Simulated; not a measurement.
# CuNi2: properties of a relaxed candidate, part 3 of 4

The task, for CuNi2: see whether it has a gap, which orbitals make up the states near it and how charge is shared, tighten the relaxation and test it by its phonons.

DFT PBE, scalar-relativistic, plane waves, PAW. Earlier steps stand in the parts before.

### Step 4. Changed: occupations.method cold, occupations.width 0.05, eigensolver.kind davidson, dr2_threshold 1.0e-09

input.yaml

```yaml
crystal:
  lattice:
    - [4.3387944541, 0.0, 0.0]
    - [-2.1693972271, 3.7575062191, 0.0]
    - [0.0, 0.0, 4.1340851575]
  atoms:
    - { symbol: Cu, position: [0.6666666667, 0.3333333333, 0.0] }
    - { symbol: Cu, position: [0.3333333333, 0.6666666667, 0.0] }
    - { symbol: Ni, position: [0.0, 0.0, 0.0], spin: 0.43 }
    - { symbol: Ni, position: [0.0, 0.3283833378, 0.5], spin: 0.53 }
    - { symbol: Ni, position: [0.6716166622, 0.6716166622, 0.5], spin: 0.53 }
    - { symbol: Ni, position: [0.3283833378, 0.0, 0.5], spin: 0.53 }
basis:
  ecutwfc: 420
kpoints:
  mp_grid: { grid: [12, 12, 10] }
hamiltonian:
  xc: pbe
scf:
  occupations: { method: cold, width: 0.05 }
  eigensolver: { kind: davidson }
  convergence: { dr2_threshold: 1.0e-09 }
output:
  forces: true
  eigenvalues: true
  stress: true
magnetization:
  spin_polarized: true
```

Launch:

```console
$ dft run input.yaml --threads 4 --pin off --max-ram 8192MiB --backend cpu --events-out ev --progress --plain --runs-dir out
```

What it wrote:

```text
Warning: output.stress: scf.convergence.dr2_threshold = 1e-9 eV is looser than the 6e-10 eV advised for a printed stress (1e-10 eV for each atom of the cell: 6). What an SCF threshold leaves in a stress goes as its square root, and in the free energy as the threshold itself, and one threshold admits the most on a small cell: of the crystals measured, under no hybrid functional and no lock of the moments, on runs that ended without the residual-converged pass, on stresses that held no estimate of that error, the worst erred by over 100 MPa in a component at 1e-7 eV an atom and by under 5 at 1e-10. Set scf.convergence.dr2_threshold to 6e-10 eV or tighter. The threshold is an SCF's pass mark: one that does not reach it within its budget of iterations ends unconverged, or closes short of it on a stop that the run arms, and scf.convergence.dr2_threshold's page says what that costs each kind of run
Warning: RAYON_NUM_THREADS=4 ignored (pool sized by the plan → 4); use --threads N
Engine: dft, x86_64-unknown-linux-gnu
Pseudopotentials: kind: paw
Pseudopotential: Cu, paw, valence charge 19, recommended cutoff 420 eV (normal), Cu.paw
Pseudopotential: Ni, paw, valence charge 18, recommended cutoff 420 eV (normal), Ni.paw
Functional definition: PBE
  parameter kappa = 0.804
  parameter beta = 0.06672455060314922
  exchange = pbe_x(kappa = kappa, mu = beta*pi^2/3)
  correlation = pbe_c(beta = beta)
Crystal: 6 atoms, lattice volume = 67.398 Å³
Basis set: ecut = 420 eV, 1303 PW (Γ), exchange–correlation on 60×60×60 points (8 copies of the dense FFT grid, shifted against one another)
Bands: 68, of which v1, the nominal top of the filled ones, is band 55 counted from 1 (54 counted from 0)
Symmetry: 12 space group operations
Space group: P-62m (ITA 189), of the structure as read, at distance tolerance 4.1e-5 Å
Magnetic group: BNS 189.221 (UNI 1451), of the structure as read, at distance tolerance 4.1e-5 Å
k-points: 114 of 1440 (time reversal used)
Non-local potential: Cu, projectors of the file, l = 0: 3, l = 1: 2, l = 2: 3, l = 3: 1
Non-local potential: Ni, projectors of the file, l = 0: 3, l = 1: 2, l = 2: 3, l = 3: 1
PAW form: soft (Blöchl's): semilocal exchange-correlation on the pseudo side does not see the compensation charge
PAW one-centre angular grid: Cu, 590 points (default); XC on 64 Gauss nodes
PAW one-centre angular grid: Ni, 590 points (default); XC on 64 Gauss nodes
Initial density: superposition of atomic densities (chi_scale 0.1, normalization cell)
Starting moments: Σ|m| = 2.02 μB on 4 of 6 sites
Initial wavefunctions: pseudopotential atomic-orbital guess
Functional: x = pbe(κ = 0.804, μ = 0.2195149727645171), c = pbe(β = 0.06672455060314922)
iter 1 solved again at ethr=7.70e-2 eV; its pass at ethr=1.00e-1 eV (dr2=8.47e1 eV) is discarded
SCF iter   1: F=—  HF=-36606.432676 eV  |F-HF|=—  |Δ(HF+E_count)|=         —  Δρ=2.15e-1 (↑1.76e-1 ↓2.15e-1)  dr2=8.57e1  dr2_m=3.82e-1  M=1.548 μB ∫|m|=1.621 μB  β_m=0.30  ethr=7.70e-2  ⟨swp⟩=2.0  Hψ=75075  notcnv=0
Mixer restart at iter 1: flushing history
preconditioner: auto → Kerker (q_TF=auto, 2.960 Å⁻¹)  [metal: Δε(μ)=0.001 eV  Ē_g=8.307 eV  σ=0.050 eV  W_gap=0.01  n_scr=26 (ndim 8)  ℏωp=35.6 eV  f_vac=0.000  D(μ)=18.16/eV (n_scr^D=404)]
spin=Collinear: Kerker preconditioning applied to the charge; magnetization (m = ρ↑ − ρ↓) channel mixes plain (no charge-response kernel on spin).
iter 2 solved again at ethr=5.66e-3 eV; its pass at ethr=7.70e-2 eV (dr2=6.22e0 eV) is discarded
SCF iter   2: F=—  HF=-36610.714618 eV  |F-HF|=—  |Δ(HF+E_count)|=    4.28e0  Δρ=9.09e-2 (↑6.62e-2 ↓9.09e-2)  dr2=6.30e0  dr2_m=4.95e-1  M=2.327 μB ∫|m|=2.565 μB  β_m=0.26  ethr=5.66e-3  ⟨swp⟩=2.9  Hψ=64691  notcnv=0  defer=11
SCF iter   3: F=—  HF=-36607.331026 eV  |F-HF|=—  |Δ(HF+E_count)|=    3.38e0  Δρ=2.39e-2 (↑2.39e-2 ↓1.97e-2)  dr2=1.29e0  dr2_m=1.27e-1  M=2.122 μB ∫|m|=2.343 μB  β_m=0.39  ethr=5.66e-3  ⟨swp⟩=3.1  Hψ=36436  notcnv=0  defer=8
SCF iter   4: F=—  HF=-36608.457540 eV  |F-HF|=—  |Δ(HF+E_count)|=    1.13e0  Δρ=3.12e-2 (↑2.52e-2 ↓3.12e-2)  dr2=2.96e0  dr2_m=1.02e-2  M=1.880 μB ∫|m|=2.141 μB  β_m=0.46  ethr=1.18e-3  ⟨swp⟩=3.6  Hψ=37708  notcnv=0  defer=56
SCF iter   5: F=—  HF=-36608.937076 eV  |F-HF|=—  |Δ(HF+E_count)|=   4.80e-1  Δρ=1.58e-2 (↑9.62e-3 ↓1.58e-2)  dr2=2.64e-1  dr2_m=3.10e-2  M=1.705 μB ∫|m|=2.021 μB  β_m=0.73  ethr=1.18e-3  ⟨swp⟩=4.3  Hψ=36260  notcnv=0  defer=45
SCF iter   6: F=—  HF=-36608.935520 eV  |F-HF|=—  |Δ(HF+E_count)|=   1.56e-3  Δρ=9.15e-3 (↑4.58e-3 ↓9.15e-3)  dr2=7.32e-2  dr2_m=8.02e-3  M=1.701 μB ∫|m|=1.995 μB  β_m=0.67  ethr=2.40e-4  ⟨swp⟩=3.4  Hψ=39513  notcnv=0  defer=19
SCF iter   7: F=—  HF=-36608.932262 eV  |F-HF|=—  |Δ(HF+E_count)|=   3.26e-3  Δρ=6.17e-3 (↑4.50e-3 ↓6.17e-3)  dr2=4.04e-2  dr2_m=4.43e-3  M=1.712 μB ∫|m|=2.011 μB  β_m=0.59  ethr=6.66e-5  ⟨swp⟩=3.8  Hψ=39096  notcnv=0  defer=39
SCF iter   8: F=—  HF=-36608.926541 eV  |F-HF|=—  |Δ(HF+E_count)|=   5.72e-3  Δρ=2.69e-3 (↑2.46e-3 ↓2.69e-3)  dr2=7.48e-3  dr2_m=8.40e-4  M=1.709 μB ∫|m|=2.015 μB  β_m=0.65  ethr=3.67e-5  ⟨swp⟩=3.2  Hψ=32952  notcnv=0  defer=19
SCF iter   9: F=—  HF=-36608.925230 eV  |F-HF|=—  |Δ(HF+E_count)|=   1.31e-3  Δρ=3.25e-3 (↑1.54e-3 ↓3.25e-3)  dr2=9.97e-3  dr2_m=5.90e-4  M=1.718 μB ∫|m|=2.029 μB  β_m=0.56  ethr=6.80e-6  ⟨swp⟩=3.1  Hψ=37666  notcnv=0  defer=15
SCF iter  10: F=—  HF=-36608.924523 eV  |F-HF|=—  |Δ(HF+E_count)|=   7.06e-4  Δρ=1.02e-3 (↑4.18e-4 ↓1.02e-3)  dr2=9.60e-4  dr2_m=6.47e-5  M=1.722 μB ∫|m|=2.035 μB  β_m=0.78  ethr=6.80e-6  ⟨swp⟩=2.4  Hψ=28615  notcnv=0  defer=9
SCF iter  11: F=—  HF=-36608.924473 eV  |F-HF|=—  |Δ(HF+E_count)|=   4.98e-5  Δρ=3.52e-4 (↑1.92e-4 ↓3.52e-4)  dr2=1.09e-4  dr2_m=5.03e-6  M=1.722 μB ∫|m|=2.037 μB  β_m=0.87  ethr=8.73e-7  ⟨swp⟩=3.0  Hψ=32475  notcnv=0  defer=8
SCF iter  12: F=—  HF=-36608.917696 eV  |F-HF|=—  |Δ(HF+E_count)|=         —  Δρ=4.49e-4 (↑4.49e-4 ↓3.11e-4)  dr2=2.33e-4  dr2_m=1.62e-5  M=1.726 μB ∫|m|=2.041 μB  β_m=0.87  ethr=9.93e-8  ⟨swp⟩=3.0  Hψ=31143  notcnv=0  defer=5
Mixer restart at iter 12: flushing history
iteration 12: the input's own smearing fills from here on; a Gaussian of 0.05 eV has filled iterations ahead of it
SCF iter  13: F=—  HF=-36608.917920 eV  |F-HF|=—  |Δ(HF+E_count)|=   2.24e-4  S|Δr|=    0.00e0  Δρ=1.67e-3 (↑9.33e-4 ↓1.67e-3)  dr2=3.48e-3  dr2_m=9.73e-5  M=1.731 μB ∫|m|=2.046 μB  β_m=0.33  ethr=9.93e-8  ⟨swp⟩=4.0  Hψ=43730  notcnv=0  defer=3  recentre
SCF iter  14: F=—  HF=-36608.917702 eV  |F-HF|=—  |Δ(HF+E_count)|=   2.18e-4  S|Δr|=    0.00e0  Δρ=5.89e-4 (↑4.11e-4 ↓5.89e-4)  dr2=4.74e-4  dr2_m=2.77e-5  M=1.728 μB ∫|m|=2.043 μB  β_m=0.33  ethr=9.93e-8  ⟨swp⟩=4.0  Hψ=43463  notcnv=0  defer=1
SCF iter  15: F=—  HF=-36608.917689 eV  |F-HF|=—  |Δ(HF+E_count)|=   1.29e-5  S|Δr|=    0.00e0  Δρ=2.55e-4 (↑2.40e-4 ↓2.55e-4)  dr2=9.38e-5  dr2_m=9.62e-6  M=1.728 μB ∫|m|=2.043 μB  β_m=0.10  ethr=9.93e-8  ⟨swp⟩=3.0  Hψ=28818  notcnv=0  defer=1
SCF iter  16: F=—  HF=-36608.917685 eV  |F-HF|=—  |Δ(HF+E_count)|=   3.61e-6  S|Δr|=    0.00e0  Δρ=1.20e-4 (↑1.12e-4 ↓1.20e-4)  dr2=3.10e-6  dr2_m=7.00e-6  M=1.729 μB ∫|m|=2.044 μB  β_m=0.15  ethr=8.53e-8  ⟨swp⟩=2.0  Hψ=28161  notcnv=0  defer=1
SCF iter  17: F=—  HF=-36608.917687 eV  |F-HF|=—  |Δ(HF+E_count)|=   1.83e-6  S|Δr|=    0.00e0  Δρ=7.34e-5 (↑6.44e-5 ↓7.34e-5)  dr2=4.50e-7  dr2_m=2.73e-6  M=1.731 μB ∫|m|=2.046 μB  β_m=0.52  ethr=2.82e-9  ⟨swp⟩=3.0  Hψ=34529  notcnv=0
SCF iter  18: F=—  HF=-36608.917689 eV  |F-HF|=—  |Δ(HF+E_count)|=   1.64e-6  S|Δr|=    0.00e0  Δρ=8.09e-5 (↑3.43e-5 ↓8.09e-5)  dr2=5.78e-6  dr2_m=3.63e-7  M=1.732 μB ∫|m|=2.048 μB  β_m=0.45  ethr=4.09e-10  ⟨swp⟩=4.0  Hψ=45830  notcnv=0
SCF iter  19: F=—  HF=-36608.917688 eV  |F-HF|=—  |Δ(HF+E_count)|=   9.33e-7  S|Δr|=    0.00e0  Δρ=1.06e-5 (↑1.00e-5 ↓1.06e-5)  dr2=5.34e-8  dr2_m=1.47e-8  M=1.732 μB ∫|m|=2.049 μB  β_m=0.60  ethr=4.09e-10  ⟨swp⟩=4.0  Hψ=43876  notcnv=0
SCF iter  20: F=—  HF=-36608.917688 eV  |F-HF|=—  |Δ(HF+E_count)|=   1.38e-7  S|Δr|=    0.00e0  Δρ=1.29e-5 (↑7.63e-6 ↓1.29e-5)  dr2=1.60e-7  dr2_m=1.26e-8  M=1.732 μB ∫|m|=2.049 μB  β_m=0.80  ethr=4.85e-11  ⟨swp⟩=3.0  Hψ=35019  notcnv=0
SCF iter  21: F=—  HF=-36608.917688 eV  |F-HF|=—  |Δ(HF+E_count)|=   9.50e-9  S|Δr|=    0.00e0  Δρ=2.14e-6 (↑1.41e-6 ↓2.14e-6)  dr2=2.60e-9  dr2_m=1.06e-9  M=1.732 μB ∫|m|=2.049 μB  β_m=0.90  ethr=4.85e-11  ⟨swp⟩=3.0  Hψ=33774  notcnv=0  defer=1
SCF iter  22: F=—  HF=-36608.917688 eV  |F-HF|=—  |Δ(HF+E_count)|=   1.98e-9  S|Δr|=    0.00e0  Δρ=4.03e-6 (↑1.44e-6 ↓4.03e-6)  dr2=1.49e-8  dr2_m=1.28e-9  M=1.732 μB ∫|m|=2.049 μB  β_m=0.90  ethr=3.18e-12 (applied; sched 2.37e-12)  ⟨swp⟩=3.1  Hψ=33045  notcnv=0  defer=1
SCF iter  23: F=—  HF=-36608.917688 eV  |F-HF|=—  |Δ(HF+E_count)|=  7.28e-12  S|Δr|=    0.00e0  Δρ=1.90e-6 (↑1.12e-6 ↓1.90e-6)  dr2=4.19e-9  dr2_m=2.28e-10  M=1.732 μB ∫|m|=2.049 μB  β_m=0.84  ethr=2.83e-12 (applied; sched 2.37e-12)  ⟨swp⟩=2.4  Hψ=28353  notcnv=0  defer=1
SCF iter  24: F=—  HF=-36608.917688 eV  |F-HF|=—  |Δ(HF+E_count)|=  3.06e-10  S|Δr|=    0.00e0  Δρ=1.05e-6 (↑6.36e-7 ↓1.05e-6)  dr2=1.26e-9  dr2_m=9.51e-11  M=1.732 μB ∫|m|=2.049 μB  β_m=0.70  ethr=3.12e-12 (applied; sched 2.37e-12)  ⟨swp⟩=3.0  Hψ=32203  notcnv=0  defer=1
SCF iter  25: F=-36608.917688 eV  HF=-36608.917688 eV  |F-HF|=5.09e-11  |Δ(HF+E_count)|=  1.09e-10  S|Δr|=    0.00e0  Δρ=2.33e-7 (↑2.33e-7 ↓1.70e-7)  dr2=5.12e-11  dr2_m=8.38e-12  M=1.732 μB ∫|m|=2.049 μB  ethr=2.70e-12 (applied; sched 1.14e-12)  ⟨swp⟩=2.0  Hψ=28158  notcnv=0  defer=1
SCF 1 converged in 25 iterations: F = -36608.917688 eV  dr2 = 5.12e-11
  Residual-converged pass: ⟨swp⟩=2.9  Hψ=28889  notcnv=0  max |occ|·‖R‖ = 6.7e-7 eV (tolerance 6.7e-7 eV)  dr2=3.70e-11  dr2_m=8.59e-12  dr2_onsite=1.96e-11  max |Δocc| = 2.1e-11
the search or the solves at the SCF's close seem to have found levels that the self-consistency loop had missed (the run counts 2). By its estimate they hold under 1e-12 electrons; where the run keeps them, the occupations were computed again with them
this state was not tested for a lower state beside it, because cold or Methfessel-Paxton smearing, or corrected tetrahedra, fill the levels in a way that the test cannot read (fill_not_monotonic; see scf.lower_state_search)
SCF converged after 25 iterations
Magnetization: 1.7324 μB (55.8662 up, 54.1338 down)
Absolute magnetization: 2.0510 μB (∫|ρ↑−ρ↓|, with the PAW one-centre terms)
Spin contamination: 0.0355 ħ² per cell (⟨S²⟩ above its minimum at these occupations)
Per-site moments (μB) at R_I (Å): [(0.005631331656518311, 1.0333142102455748), (0.005631331656518825, 1.0333142102455748), (0.3846060487047978, 1.033314210245575), (0.48712438906028943, 1.0179695080698385), (0.4871243890602901, 1.0179695080698385), (0.4871243890602891, 1.0179695080698388)]
Free energy (F): -36608.917688 eV
Harris-Foulkes:  -36608.917688 eV  (|F-HF|=5.09e-11)
Internal energy: -36608.918102 eV  (E = F + TS)
E sigma→0 (E₀):  -36608.917826 eV
Entropy (-TS):   0.000414 eV (0.069 meV/atom)
Fermi energy:    17.394835 eV
--- Per-component energies (eV) ---
  E_band       = -1858.786195
  E_kinetic    = 1729.670097
  E_local      = -21902.801684  (includes V_loc(G=0)·N_el)
  E_nonlocal   = 3325.651590
  E_hartree    = 9333.128011
  E_xc         = -517.845191
  E_vxc        = -667.908164  (∫ρ·V_xc dr)
  E_paw        = -9847.395896  (= ΣΔE_a)
  E_vpaw       = -3009.656979  (= ΣTr[D̂ρ^β])
  E_aug_tail   = 0.002460  (compensation charges beyond the density's cutoff)
  E_ewald      = -18729.327490
  E_smearing   = 0.000414  (= −TS)
  E_closure    = -0.000000  (closes the sum)
  Σ components = -36608.917688   (vs F -36608.917688, Δ=0.00e0)
--- Forces (eV/Å), atoms counted from 1 ---
  atom   1  Cu     0.00000000     0.00000000     0.00000000
  atom   2  Cu     0.00000000     0.00000000     0.00000000
  atom   3  Ni     0.00000000     0.00000000     0.00000000
  atom   4  Ni     0.01709847    -0.02961541     0.00000000
  atom   5  Ni     0.01709847     0.02961541     0.00000000
  atom   6  Ni    -0.03419693    -0.00000000     0.00000000
  max |Σ_I F_I| component: 1.32e-16 eV/Å
--- Stress (GPa, compression-positive) ---
       -0.416198      -0.000000       0.000000
       -0.000000      -0.416198       0.000000
        0.000000       0.000000       0.165415
  P = ⅓ Tr σ = -0.2223 GPa (-2.223 kbar)
--- Band table (eV; the first three rows and the last of 228) ---
  k-point 0 ↑: bands = ["-94.9903", "-94.9812", "-85.8440", "-85.8204", "-85.8204", "-85.6562", "-52.3796", "-52.3796", "-52.3597", "-52.3498", "-52.3315", "-52.3315", "-46.3515", "-46.3191", "-46.3191", "-46.2749", "-46.2175", "-46.1982", "-46.1982", "-46.0973", "-46.0973", "-46.0843", "-45.9889", "-45.9889", "8.3922", "12.6925", "13.7080", "13.7080", "13.7904", "13.7904", "13.8274", "14.0066", "14.0948", "14.0948", "14.6312", "14.6312", "15.0211", "15.0211", "15.0486", "15.1374", "15.3062", "15.5069", "15.5069", "15.7208", "15.7208", "15.7271", "15.7271", "16.2298", "16.6691", "16.6691", "16.6891", "16.6906", "16.6906", "16.8773", "16.9079", "16.9079", "21.5187", "21.5187", "21.9553", "22.1136", "22.1136", "22.1698", "22.4725", "28.8719", "28.8719", "29.3447", "29.6303", "29.6303"]
  k-point 1 ↑: bands = ["-94.9903", "-94.9812", "-85.8439", "-85.8204", "-85.8204", "-85.6562", "-52.3796", "-52.3796", "-52.3597", "-52.3498", "-52.3315", "-52.3315", "-46.3527", "-46.3190", "-46.3190", "-46.2748", "-46.2139", "-46.1982", "-46.1982", "-46.0982", "-46.0982", "-46.0866", "-45.9881", "-45.9881", "8.4860", "12.6401", "13.7199", "13.7199", "13.8165", "13.8165", "13.8486", "14.0167", "14.0977", "14.0977", "14.6073", "14.6073", "15.0245", "15.0296", "15.0296", "15.1163", "15.2699", "15.4647", "15.4647", "15.7039", "15.7039", "15.7961", "15.7961", "16.2508", "16.4746", "16.5757", "16.5757", "16.7419", "16.7433", "16.7433", "16.8905", "16.8905", "21.6489", "21.6489", "22.0094", "22.1352", "22.1352", "22.2112", "23.0747", "28.2748", "28.2748", "28.5869", "28.9419", "28.9419"]
  k-point 2 ↑: bands = ["-94.9903", "-94.9812", "-85.8438", "-85.8204", "-85.8204", "-85.6563", "-52.3796", "-52.3796", "-52.3596", "-52.3499", "-52.3315", "-52.3315", "-46.3558", "-46.3188", "-46.3188", "-46.2747", "-46.2043", "-46.1982", "-46.1982", "-46.1005", "-46.1005", "-46.0935", "-45.9860", "-45.9860", "8.7643", "12.4428", "13.7536", "13.7536", "13.8888", "13.8888", "13.9074", "14.0423", "14.1033", "14.1033", "14.5518", "14.5518", "14.9493", "15.0446", "15.0446", "15.0616", "15.1773", "15.3825", "15.3825", "15.7144", "15.7144", "15.7623", "15.8913", "15.8913", "16.2995", "16.4151", "16.4151", "16.7822", "16.7822", "16.7892", "16.8655", "16.8655", "22.0173", "22.0173", "22.1678", "22.1980", "22.1980", "22.3167", "24.5465", "27.1909", "27.1909", "27.4208", "27.8565", "27.8565"]
  k-point 113 ↓: bands = ["-94.9637", "-94.9637", "-85.2249", "-85.2224", "-85.2224", "-85.1832", "-52.3665", "-52.3377", "-52.3377", "-52.3270", "-52.3270", "-52.3084", "-45.7491", "-45.6915", "-45.6915", "-45.6188", "-45.6183", "-45.6183", "-45.6073", "-45.6073", "-45.5909", "-45.5792", "-45.5399", "-45.5399", "12.7061", "12.7061", "12.7561", "12.7979", "12.8837", "12.8837", "14.1780", "14.1780", "14.2701", "14.5940", "14.7332", "14.7332", "15.1462", "15.1462", "15.3291", "15.6955", "15.7237", "15.9539", "15.9539", "16.1035", "16.1710", "16.1710", "16.4739", "16.4739", "16.8274", "16.9699", "16.9699", "17.2597", "17.2597", "17.3034", "17.3675", "17.5922", "17.5922", "17.8404", "17.8462", "17.8462", "27.6552", "27.6552", "27.7544", "28.0710", "28.1918", "28.1918", "33.8348", "33.8348"]
```

Wall time 2.7 min (4 threads of AMD EPYC (Zen 3), shared host); peak memory 0.86 GiB.

```
    run     ending        energy change  pressure (GPa)  gap (eV)  abs. moment (μB)  force (eV/Å)  cycles     time
 step 3  converged                    0             0.0      0.00              2.05          0.00       -  5.6 min
variant  converged  +0.9 meV/atom (σ→0)            -0.2      0.00              2.05          0.03      25  2.7 min
```

Changing the smearing, solver and convergence setting moves the energy by +0.9 meV/atom (σ→0 values), and the largest force goes from 0.00 to 0.03 eV/Å.

[end of part 3 of 4]
